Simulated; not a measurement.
**Co3Ir: a closer look at a trial structure**

The task, for Co3Ir: compute bands, density of states and charges.

Program: an electronic-structure code. Level of theory: DFT PBE, scalar-relativistic, plane waves, PAW. These are calculated values, not measurements.

3 further runs of the same task are left out: 2 that didn't finish, 1 set aside as unsound or not needed.

## Step 1: The starting structure

The structure is cubic, space group Fm-3m (No. 225). Conventional cell: a = 5.816 Å, b = 5.816 Å, c = 5.816 Å, α = 90.00°, β = 90.00°, γ = 90.00°. Co (site symmetry -43m) has 4 Co at 2.52 Å and 4 Ir at 2.52 Å as nearest neighbours. Co (site symmetry m-3m) has 8 Co at 2.52 Å as nearest neighbours. Ir (site symmetry m-3m) is surrounded by 8 Co at 2.52 Å.

Structure file:

```xyz
4
Lattice="0.0000 2.9078 2.9078 2.9078 0.0000 2.9078 2.9078 2.9078 0.0000" Properties=species:S:1:pos:R:3 pbc="T T T"
Co    1.4539    1.4539    1.4539
Co    4.3617    4.3617    4.3617
Co    0.0000    0.0000    0.0000
Ir    2.9078    2.9078    2.9078
```

It is the end of an earlier relaxation with the same method, from a generated guess; it is a trial structure. At a tolerance of 0.05 Å it has space group Fm-3m (No. 225); it has 12.29 Å³/atom, an uncorrected energy of +0.17 eV/atom over the elements.

## Step 2: Electronic structure at the relaxed geometry

File input.yaml:

```yaml
crystal:
  lattice:
    - [0.0, 2.9078030399, 2.9078030399]
    - [2.9078030399, 0.0, 2.9078030399]
    - [2.9078030399, 2.9078030399, 0.0]
  atoms:
    - { symbol: Co, position: [0.25, 0.25, 0.25], spin: 2.15 }
    - { symbol: Co, position: [0.75, 0.75, 0.75], spin: 2.15 }
    - { symbol: Co, position: [0.0, 0.0, 0.0], spin: 2.09 }
    - { symbol: Ir, position: [0.5, 0.5, 0.5], spin: 0.94 }
basis:
  ecutwfc: 420
kpoints:
  mp_grid: { grid: [14, 14, 14] }
  band_path:
    path:
      - [[0.0, 0.0, 0.0], [0.5, 0.0, 0.5], [0.625, 0.25, 0.625]]
      - [[0.375, 0.375, 0.75], [0.0, 0.0, 0.0], [0.5, 0.5, 0.5], [0.5, 0.25, 0.75], [0.5, 0.0, 0.5]]
    npoints: 14
hamiltonian:
  xc: pbe
scf:
  occupations: { method: gaussian, width: 0.1 }
  n_extra_bands: 10
output:
  forces: true
  stress: true
  eigenvalues: true
  populations: true
  dos: { projected: true, de: 0.02, nscf_kmesh: { grid: [17, 17, 17] } }
  bader: true
  write_density: true
  write_potential: true
  elf: true
  volumetric_format: npy
magnetization:
  spin_polarized: true
checkpoint:
  read: start.run
  write: ck
  compress: false
  write_wavefunctions: false
  write_every: 100000
```

The run is started by

```bash
> dft run input.yaml --threads 4 --pin off --max-ram 8192MiB --backend cpu --events-out ev --progress --plain --runs-dir out
```

The program printed, shortened:

```text
Warning: the band count 44 (scf.n_extra_bands) hosts the net moment |M| = 7.3300 μB (N_el = 68) but caps the reachable moment at 2·n_bands − N_el = 20.0000 μB, below the 46 bands that the automatic rule leaves for it — a moment growing past the seed, or the majority channel's smearing [...]
Warning: checkpoint.read: spin seed differs: saved 6d8af7c5dab8…, current 5e1a5aadd9b8…; the loaded state replaces the seed-built initial guess (but the starting_ns of a DFT+U solve that opens without the state's occupation matrices), so the run may converge into the producing seed's [...]
Warning: RAYON_NUM_THREADS=4 ignored (pool sized by the plan → 4); use --threads N
scf.n_extra_bands = 10 over 34 filled bands (N_el = 68.0): the run solves 44 bands
[...]
Pseudopotentials: kind: paw
Pseudopotential: Co, paw, valence charge 17, recommended cutoff 420 eV (normal), Co.paw
Pseudopotential: Ir, paw, valence charge 17, recommended cutoff 420 eV (normal), Ir.paw
Functional definition: PBE
[...]
Crystal: 4 atoms, lattice volume = 49.173 Å³
Basis set: ecut = 420 eV, 941 PW (Γ), exchange–correlation on 60×60×60 points (8 copies of the dense FFT grid, shifted against one another)
Bands: 44, of which v1, the nominal top of the filled ones, is band 34 counted from 1 (33 counted from 0)
Symmetry: 48 space group operations
Space group: Fm-3m (ITA 225), of the structure as read, at distance tolerance 3.7e-5 Å
Magnetic group: BNS 225.116 (UNI 1618), of the structure as read, at distance tolerance 3.7e-5 Å
k-points: 104 of 2744
[...]
SCF iter   2: F=-27313.122890 eV  HF=-27313.122890 eV  |F-HF|=4.77e-9  |Δ(HF+E_count)|=   1.07e-7  Δρ=2.86e-6 (↑6.58e-7 ↓2.86e-6)  dr2=5.22e-9  dr2_m=5.65e-10  M=6.535 μB ∫|m|=6.881 μB  ethr=1.83e-12  ⟨swp⟩=8.9  Hψ=51419  notcnv=0
[...]
NSCF: frozen V_eff on 86 k-points
NSCF: frozen V_eff on 165 k-points
SCF converged after 2 iterations
Magnetization: 6.5352 μB (37.2676 up, 30.7324 down)
Absolute magnetization: 6.8813 μB (∫|ρ↑−ρ↓|, with the PAW one-centre terms)
Spin contamination: 0.0951 ħ² per cell (⟨S²⟩ above its minimum at these occupations)
Per-site moments (μB) at R_I (Å): [(1.9505157922619367, 1.038770411973944), (1.9505157922619374, 1.0387704119739436), (1.8974259956155, 1.0387704119739436), (0.8563126373138832, 1.0387704119739438)]
Free energy (F): -27313.122890 eV
[...]
E sigma→0 (E₀):  -27313.107778 eV
Entropy (-TS):   -0.030224 eV (-7.556 meV/atom)
Fermi energy:    19.763116 eV
[...]
--- Forces (eV/Å), atoms counted from 1 ---
  atom   1  Co    -0.00000000     0.00000000     0.00000000
  atom   2  Co     0.00000000    -0.00000000     0.00000000
  atom   3  Co     0.00000000    -0.00000000     0.00000000
  atom   4  Ir     0.00000000    -0.00000000     0.00000000
[...]
--- Stress (GPa, compression-positive) ---
       -0.010339      -0.000000       0.000000
        0.000000      -0.010339       0.000000
       -0.000000       0.000000      -0.010339
  P = ⅓ Tr σ = -0.0103 GPa (-0.103 kbar)
--- Band table (eV; the first three rows and the last of 208) ---
[...]
--- Löwdin populations: 4 sites ---
  site symbol       q [e]    m [muB]
     0     Co     16.6701     1.9266
     1     Co     16.6701     1.9266
     2     Co     16.6629     1.8723
     3     Ir     17.0827     1.0055
  spilling = 0.013444 (of n_electrons = 68.000000)
--- Bader charges: 4 sites ---
  site symbol  charge [e]  shift [e]    m [muB]
     0     Co      0.2693     0.0043     1.9235
     1     Co      0.2693     0.0043     1.9235
     2     Co      0.2234     0.0002     1.8625
     3     Ir     -0.7621     0.0084     0.8256
  estimated error of the sums over rays = 7.9e-4 e
```

Wall time 40 s (4 threads of Intel Xeon at 2.70GHz, shared host); peak memory 0.69 GiB.

start.run is the saved state of the run that this one goes on from.

Site by site:

```
atom  moment in the atom's sphere (μB)  Löwdin electrons  Bader charge (e)  Bader volume (Å³)
 Co1                              1.95             16.67             +0.27               10.4
 Co2                              1.95             16.67             +0.27               10.4
 Co3                              1.90             16.66             +0.22               10.9
 Ir4                              0.86             17.08             -0.76               17.5
```

The Löwdin counts miss 0.91 of the 68 electrons, which the atomic orbitals do not span, so they are no charges.

From bands.tsv, the levels nearest the Fermi level at the path's corners, in eV from the Fermi level:

```tsv
point	band 29 dn	band 30 dn	band 38 up	band 31 dn	band 32 dn	band 33 dn	band 34 dn	band 35 dn
Γ	0.32	0.32	6.96	0.50	0.50	0.88	0.88	1.03
X	-0.50	-0.22	-0.15	-0.11	-0.11	0.14	0.23	0.46
U	-0.77	-0.59	-0.08	-0.26	0.12	0.23	0.47	0.51
K	-0.77	-0.59	-0.08	-0.26	0.12	0.23	0.47	0.51
Γ	0.32	0.32	6.96	0.50	0.50	0.88	0.88	1.03
L	0.23	0.23	-0.23	0.27	0.27	0.33	0.33	0.50
W	-0.45	-0.36	-0.26	-0.21	-0.21	0.46	0.81	0.81
X	-0.50	-0.22	-0.15	-0.11	-0.11	0.14	0.23	0.46
```

Counts of states by energy window (eV from the Fermi level), total and by projection:

| from | to | total | Co 4s | Co 3d | Ir 5d |
| --- | --- | --- | --- | --- | --- |
| -8 | -7 | 0.50 | 0.31 | 0.02 | 0.02 |
| -7 | -6 | 0.97 | 0.43 | 0.13 | 0.15 |
| -6 | -5 | 3.27 | 0.69 | 1.28 | 1.08 |
| -5 | -4 | 5.04 | 0.34 | 2.45 | 2.01 |
| -4 | -3 | 7.23 | 0.20 | 4.79 | 1.92 |
| -3 | -2 | 6.76 | 0.18 | 5.75 | 0.59 |
| -2 | -1 | 6.64 | 0.24 | 5.17 | 0.92 |
| -1 | 0 | 5.25 | 0.09 | 3.64 | 1.35 |
| 0 | 1 | 6.41 | 0.16 | 4.98 | 1.06 |
| 1 | 2 | 1.71 | 0.23 | 0.82 | 0.34 |
| 2 | 3 | 1.13 | 0.25 | 0.29 | 0.15 |
| 3 | 4 | 0.95 | 0.22 | 0.17 | 0.09 |
| 4 | 5 | 0.78 | 0.16 | 0.09 | 0.05 |
| 5 | 6 | 0.58 | 0.10 | 0.05 | 0.02 |

A further 32 or so states lie below the table's range.

Axes a, b and c in the maps are those of this run's conventional cell (a, b, c = 5.816, 5.816, 5.816 Å).

Density in a lattice plane of the grid's cell (edges 5.82 and 5.82 Å, at 0.000 of the third edge), which holds Co and Ir.

Ten even steps from '0' (0.22 e/Å³) to '9' (56.94 e/Å³):
```
420000000001110000000002
000000000000000000000000
000000000000000000000000
000000000000000000000000
000000000000000000000000
000000000000000000000000
000000000000000000000000
000000000000000000000000
110000000002420000000001
111000000015951000000011
110000000002420000000001
000000000000000000000000
000000000000000000000000
000000000000000000000000
000000000000000000000000
000000000000000000000000
000000000000000000000000
000000000000000000000000
420000000001110000000002
951000000011111000000015
```
Columns run along the first of these edges and rows up along the second, over one cell in 24 and 20 even steps from the bottom left corner. Atoms in the plane (fractional): Co at (0.00, 0.00), Co at (0.50, 0.50), Ir at (0.00, 0.50), Ir at (0.50, 0.00).

ELF in the same plane.

Values, 12 rows by 12 columns:
```
0.62 0.32 0.16 0.33 0.28 0.59 0.65 0.59 0.28 0.33 0.16 0.32
0.12 0.16 0.28 0.31 0.32 0.28 0.31 0.28 0.32 0.31 0.28 0.16
0.31 0.33 0.31 0.28 0.31 0.33 0.31 0.33 0.31 0.28 0.31 0.33
0.31 0.28 0.32 0.31 0.28 0.16 0.12 0.16 0.28 0.31 0.32 0.28
0.65 0.59 0.28 0.33 0.16 0.32 0.62 0.32 0.16 0.33 0.28 0.59
0.30 0.65 0.31 0.31 0.12 0.62 0.98 0.62 0.12 0.31 0.31 0.65
0.65 0.59 0.28 0.33 0.16 0.32 0.62 0.32 0.16 0.33 0.28 0.59
0.31 0.28 0.32 0.31 0.28 0.16 0.12 0.16 0.28 0.31 0.32 0.28
0.31 0.33 0.31 0.28 0.31 0.33 0.31 0.33 0.31 0.28 0.31 0.33
0.12 0.16 0.28 0.31 0.32 0.28 0.31 0.28 0.32 0.31 0.28 0.16
0.62 0.32 0.16 0.33 0.28 0.59 0.65 0.59 0.28 0.33 0.16 0.32
0.98 0.62 0.12 0.31 0.31 0.65 0.30 0.65 0.31 0.31 0.12 0.62
```
Columns run along the first of these edges and rows up along the second, over one cell in 12 and 12 even steps from the bottom left corner. Atoms in the plane (fractional): Co at (0.00, 0.00), Co at (0.50, 0.50), Ir at (0.00, 0.50), Ir at (0.50, 0.00).

Both are smooth fields of the valence electrons: close to the nuclei they are not physical.

Spin density (up less down) in a lattice plane of the grid's cell (edges 5.82 and 5.82 Å, at 0.000 of the third edge), which holds Co and Ir.

Values in e/Å³, 12 rows by 12 columns:
```
 1.33  0.29  0.01 -0.01  0.04  0.22  0.36  0.22  0.04 -0.01  0.01  0.29
 0.06  0.01 -0.01 -0.02 -0.01  0.04  0.11  0.04 -0.01 -0.02 -0.01  0.01
 0.00 -0.01 -0.02 -0.01 -0.02 -0.01  0.00 -0.01 -0.02 -0.01 -0.02 -0.01
 0.11  0.04 -0.01 -0.02 -0.01  0.01  0.06  0.01 -0.01 -0.02 -0.01  0.04
 0.36  0.22  0.04 -0.01  0.01  0.29  1.33  0.29  0.01 -0.01  0.04  0.22
 0.30  0.36  0.11  0.00  0.06  1.33  8.33  1.33  0.06  0.00  0.11  0.36
 0.36  0.22  0.04 -0.01  0.01  0.29  1.33  0.29  0.01 -0.01  0.04  0.22
 0.11  0.04 -0.01 -0.02 -0.01  0.01  0.06  0.01 -0.01 -0.02 -0.01  0.04
 0.00 -0.01 -0.02 -0.01 -0.02 -0.01  0.00 -0.01 -0.02 -0.01 -0.02 -0.01
 0.06  0.01 -0.01 -0.02 -0.01  0.04  0.11  0.04 -0.01 -0.02 -0.01  0.01
 1.33  0.29  0.01 -0.01  0.04  0.22  0.36  0.22  0.04 -0.01  0.01  0.29
 8.33  1.33  0.06  0.00  0.11  0.36  0.30  0.36  0.11  0.00  0.06  1.33
```
Columns run along the first of these edges and rows up along the second, over one cell in 12 and 12 even steps from the bottom left corner. Atoms in the plane (fractional): Co at (0.00, 0.00), Co at (0.50, 0.50), Ir at (0.00, 0.50), Ir at (0.50, 0.00).

## Step 3: A run with other settings

File input.yaml:

```yaml
crystal:
  lattice:
    - [0.0, 2.9078030399, 2.9078030399]
    - [2.9078030399, 0.0, 2.9078030399]
    - [2.9078030399, 2.9078030399, 0.0]
  atoms:
    - { symbol: Co, position: [0.25, 0.25, 0.25], spin: 2.15 }
    - { symbol: Co, position: [0.75, 0.75, 0.75], spin: 2.15 }
    - { symbol: Co, position: [0.0, 0.0, 0.0], spin: 2.09 }
    - { symbol: Ir, position: [0.5, 0.5, 0.5], spin: 0.94 }
basis:
  ecutwfc: 420
kpoints:
  mp_grid: { grid: [14, 14, 14] }
hamiltonian:
  xc: pbe
scf:
  occupations: { method: gaussian, width: 0.1 }
  max_iter: 1
output:
  forces: true
  eigenvalues: true
  stress: true
magnetization:
  spin_polarized: true
```

The run is started by

```bash
> dft run input.yaml --threads 4 --pin off --max-ram 8192MiB --backend cpu --events-out ev --progress --plain --runs-dir out
```

The program printed:

```text
Warning: RAYON_NUM_THREADS=4 ignored (pool sized by the plan → 4); use --threads N
Engine: dft, x86_64-unknown-linux-gnu
[... 4 set-up lines as earlier in the session ...]
  parameter kappa = 0.804
  parameter beta = 0.06672455060314922
  exchange = pbe_x(kappa = kappa, mu = beta*pi^2/3)
  correlation = pbe_c(beta = beta)
Crystal: 4 atoms, lattice volume = 49.173 Å³
Basis set: ecut = 420 eV, 941 PW (Γ), exchange–correlation on 60×60×60 points (8 copies of the dense FFT grid, shifted against one another)
Bands: 46, of which v1, the nominal top of the filled ones, is band 34 counted from 1 (33 counted from 0)
[... 2 set-up lines as earlier in the session ...]
Magnetic group: BNS 225.116 (UNI 1618), of the structure as read, at distance tolerance 3.7e-5 Å
k-points: 104 of 2744
Non-local potential: Co, projectors of the file, l = 0: 3, l = 1: 2, l = 2: 3, l = 3: 1
Non-local potential: Ir, projectors of the file, l = 0: 3, l = 1: 2, l = 2: 2, l = 3: 1
PAW form: soft (Blöchl's): semilocal exchange-correlation on the pseudo side does not see the compensation charge
PAW one-centre angular grid: Co, 590 points (default); XC on 64 Gauss nodes
PAW one-centre angular grid: Ir, 590 points (default); XC on 64 Gauss nodes
Initial density: superposition of atomic densities (chi_scale 0.1, normalization cell)
Starting moments: Σ|m| = 7.33 μB on 4 of 4 sites
Initial wavefunctions: pseudopotential atomic-orbital guess
Functional: x = pbe(κ = 0.804, μ = 0.2195149727645171), c = pbe(β = 0.06672455060314922)
SCF iter   1: F=—  HF=-27311.830394 eV  |F-HF|=—  |Δ(HF+E_count)|=         —  Δρ=7.21e-2 (↑2.23e-2 ↓7.21e-2)  dr2=2.41e0  dr2_m=3.81e-1  M=6.877 μB ∫|m|=6.996 μB  β_m=0.30  ethr=3.10e-3  ⟨swp⟩=5.2  Hψ=89535  notcnv=0
Mixer restart at iter 1: flushing history
preconditioner: auto → Kerker (q_TF=auto, 2.880 Å⁻¹)  [metal: Δε(μ)=0.003 eV  Ē_g=8.900 eV  σ=0.100 eV  W_gap=0.02  n_scr=14 (ndim 8)  ℏωp=31.8 eV  f_vac=0.000  D(μ)=6.16/eV (n_scr^D=88)]
spin=Collinear: Kerker preconditioning applied to the charge; magnetization (m = ρ↑ − ρ↓) channel mixes plain (no charge-response kernel on spin).
Error: did not converge after 1 iterations: dr2 = 2.41e0 (threshold 1.00e-7), under the density mixer `msr1`, which `scf.mixing.algorithm: auto` chose by the deck's other keys (type `scf.mixing.algorithm: msr1` to keep it); raise `scf.max_iter`, which need not help a stalled SCF, or adjust the mixing (`scf.mixing`) or, under a smearing, its width (`scf.occupations.width`, in either direction: another width is another result); this SCF holds its density and magnetisation to the symmetry operations that it keeps, and cannot end on a state that breaks one of them: if the state sought breaks one, re-run with `crystal.symmetry.detect: false`, without `crystal.symmetry.time_reversal: true`, on a non-collinear deck whose state breaks time reversal, with `crystal.symmetry.time_reversal: false` beside it (there exact exchange or a DFT+U term alone can polarise the run; a magnetic state wants starting moments), where the deck allows it (that run may end on another state, and need not converge either); the iterations of this SCF solved its open shells (`scf.mixing.spin_hold`): under `scf.lower_state_search: off` none does, but the run then seeks no lower state either and can end higher; this run sums exchange and correlation on more points than the dense box has (`basis.xc_grid`), where a deck that converges on the dense box may not converge: try another level (where the key is left out runs that use forces, runs that use the stress, dielectric runs by a finite field, finite-displacement phonons, runs of phonons.displacement_patterns under a GGA or a meta-GGA, phonons by method: dfpt, dielectric runs by the response, runs on support functions, runs on PAW files under a meta-GGA or a hybrid on one, runs at kind: all_electron or under a hybrid on a GGA, runs under a text's formulas of a gradient, and runs on PAW files that evaluate rPW86 or Becke's exchange or LYP's correlation can take a finer level, which can go by the root key accuracy; a number is taken as typed), or, where it is served, `1`, the dense box, on which forces and the stress change with where the atoms sit on the grid; a lower level also moves a field's Born charges, by the response (dielectric, § Limitations, in the input reference) or by a finite field; under a meta-GGA, try another mixer (`scf.mixing.algorithm: anderson` or `broyden`); mind that the stability of the state on which such a run converges can go unchecked at the default of `scf.lower_state_search`; see `basis.xc_grid`, Limitations — the other mixer that `auto` picks from is left to try (`scf.mixing.algorithm: broyden`); it can need more iterations, either can converge an SCF that the other leaves open, and the two can end on different states; the input reference at `scf.mixing.algorithm` says more, and from which start to try it
```

Run time: 4.6 s. Hardware: 4 threads of Intel Xeon at 2.70GHz, shared host; peak memory 0.62 GiB.

## Step 4: Diagnosis

After 1 cycle the loop was ended unconverged. The density residual dr2 stood at 2.41 eV (threshold 1.0e-7). Its last energy is not a result.

The suspect setting: scf.max_iter is 1. The run was allowed too few self-consistency cycles to reach its threshold.

Fix: delete scf.max_iter (the default then holds).

## Step 5: Summary of results

```
                 quantity                          value
                      gap                   none (metal)
states at the Fermi level           6.66 per eV per cell
            Bader charges  Co +0.22 to +0.27, Ir -0.76 e
```

It comes out metallic. Of the projected weight within 0.25 eV of the Fermi level, the largest part is Co 3d (83 %). Bader charges reach 0.8 e, so charge transfer in this metal is moderate. Spin-orbit coupling is left out, which matters for the bands of Ir. Other magnetic orders were not searched.
